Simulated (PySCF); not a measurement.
**CCSDTQ/STO-6G run of GeH2 (SMILES [GeH2])**

Aim: the energy change on altering one bond length of GeH2 at CCSDTQ/STO-6G, from 2 runs. The job is set up through a Python script.

Program for the calculation: PySCF 2.14.0.

14 further runs of the same task are left out: 1 that didn't finish, 13 set aside as unsound or not needed.

## 1. The system as given

GeH2: 3 atoms, total charge 0, spin state singlet. As SMILES, `[GeH2]`. Geometry: relaxed at PBE0-D4/def2-TZVP.

Bond lengths: Ge1–H2 1.595 Å, Ge1–H3 1.594 Å. Angles: H2–Ge1–H3 90.6°.

## 2. A single-point energy at CCSDTQ/STO-6G

calc.py

```python
from pyscf import gto, cc

molecule = gto.M(
    atom=[
    ('Ge', (-0.570100, 0.405100, -0.263700)),
    ('H', (0.783000, 0.743600, 0.509000)),
    ('H', (-0.212900, -1.148700, -0.245300)),
],
    verbose=4,
    basis='sto-6g',
    charge=0,
    max_memory=1860,
    spin=0,
)

mf = molecule.RHF()
mf.conv_tol = 1e-10
mf.kernel()
if not mf.converged:
    mf = mf.newton().run(mf.mo_coeff, mf.mo_occ)

mycc = cc.CCSDTQ(mf, frozen=9)
mycc.kernel()
etot = mycc.e_tot
print('E = %.10f Eh' % etot)
```

Command:

```
OMP_NUM_THREADS=1 python calc.py
```

Log:

```text
PySCF version 2.14.0

[INPUT] num. atoms = 3
[INPUT] num. electrons = 34
[INPUT] charge = 0
[INPUT] spin (= nelec alpha-beta = 2S) = 0
[INPUT] symmetry False subgroup None
[INPUT] Mole.unit = angstrom
[INPUT] Symbol           X                Y                Z      unit          X                Y                Z       unit  Magmom
[INPUT]  1 Ge    -0.570100000000   0.405100000000  -0.263700000000 AA   -1.077332863615   0.765528053061  -0.498320779048 Bohr   0.0
[INPUT]  2 H      0.783000000000   0.743600000000   0.509000000000 AA    1.479655555534   1.405200346227   0.961870597404 Bohr   0.0
[INPUT]  3 H     -0.212900000000  -1.148700000000  -0.245300000000 AA   -0.402322691920  -2.170728399288  -0.463549818356 Bohr   0.0

nuclear repulsion = 21.4737020382246
number of shells = 10
number of NR pGTOs = 120
number of NR cGTOs = 20
basis = sto-6g
ecp = {}

[... 37 lines left out ...]
converged SCF energy = -2065.34710397921
[... 24 lines left out ...]
Init t2, MP2 energy = -2065.380496068291  E_corr(MP2) -0.033392089081
[... 18 lines left out ...]
RCCSDTQ converged
[... 3 lines left out ...]
E = -2065.4004027822 Eh
```

It took 5.1 s on 1 thread of Arm Neoverse V1, shared host; peak memory 0.12 GiB.

## 3. The distorted shape at the same level

job.py

```python
from pyscf import gto, cc

mol = gto.M(
    atom='''
Ge    -1.588672     0.637609    -0.790325
H      1.479656     1.405200     0.961871
H     -0.913662    -2.298648    -0.755554
''',
    max_memory=1860,
    verbose=3,
    charge=0,
    unit='bohr',
    basis='sto-6g',
)

mf = mol.RHF()
mf.conv_tol = 1e-10
mf.kernel()
if not mf.converged:
    mf = mf.newton().run(mf.mo_coeff, mf.mo_occ)

mycc = cc.CCSDTQ(mf, frozen=9)
mycc.kernel()
e_tot = mycc.e_tot
print('Final energy', e_tot)
```

Command:

```
OMP_NUM_THREADS=1 python job.py
```

Log:

```text
converged SCF energy = -2065.30109945732
_make_eris_incore_RCCSDTQ
RCCSDTQ converged
E(RCCSDTQ) = -2065.366951639449   E_corr = -0.06585218212809883
E_corr(same-spin) = -0.000204161480820124
E_corr(oppo-spin) = -0.0656480206472787
Final energy -2065.366951639449
```

It took 5.1 s on 1 thread of Arm Neoverse V1, shared host; peak memory 0.12 GiB.

## 4. Summary of results

At CCSDTQ/STO-6G, 9 core orbitals frozen:

| quantity | value |
| --- | --- |
| first shape: total energy | -2065.40040 Eh |
| first shape: dipole moment (Hartree–Fock density) | 0.31 D |
| first shape: HOMO energy (Hartree–Fock orbitals) | -6.28 eV |
| first shape: LUMO energy (Hartree–Fock orbitals) | 4.66 eV |
| first shape: HOMO–LUMO gap (Hartree–Fock orbitals) | 10.93 eV |
| first shape: correlation energy (9 core orbitals frozen) | -53.3 mEh |
| first shape: T1 diagnostic | 0.006 |
| distorted shape: total energy | -2065.36695 Eh |
| distorted shape: dipole moment (Hartree–Fock density) | 0.49 D |
| distorted shape: HOMO energy (Hartree–Fock orbitals) | -6.24 eV |
| distorted shape: LUMO energy (Hartree–Fock orbitals) | 4.55 eV |
| distorted shape: HOMO–LUMO gap (Hartree–Fock orbitals) | 10.78 eV |
| distorted shape: correlation energy (9 core orbitals frozen) | -65.9 mEh |
| distorted shape: T1 diagnostic | 0.008 |
| energy change with the Ge1–H2 bond stretched from 1.595 to 1.913 Å | 0.910 eV |

**Reading.** With the Ge1–H2 bond stretched from 1.595 to 1.913 Å the energy rises by 0.91 eV (21.0 kcal/mol). The first shape isn't relaxed at this level, so the change isn't measured from a minimum. The minimal basis adds a large error of its own.
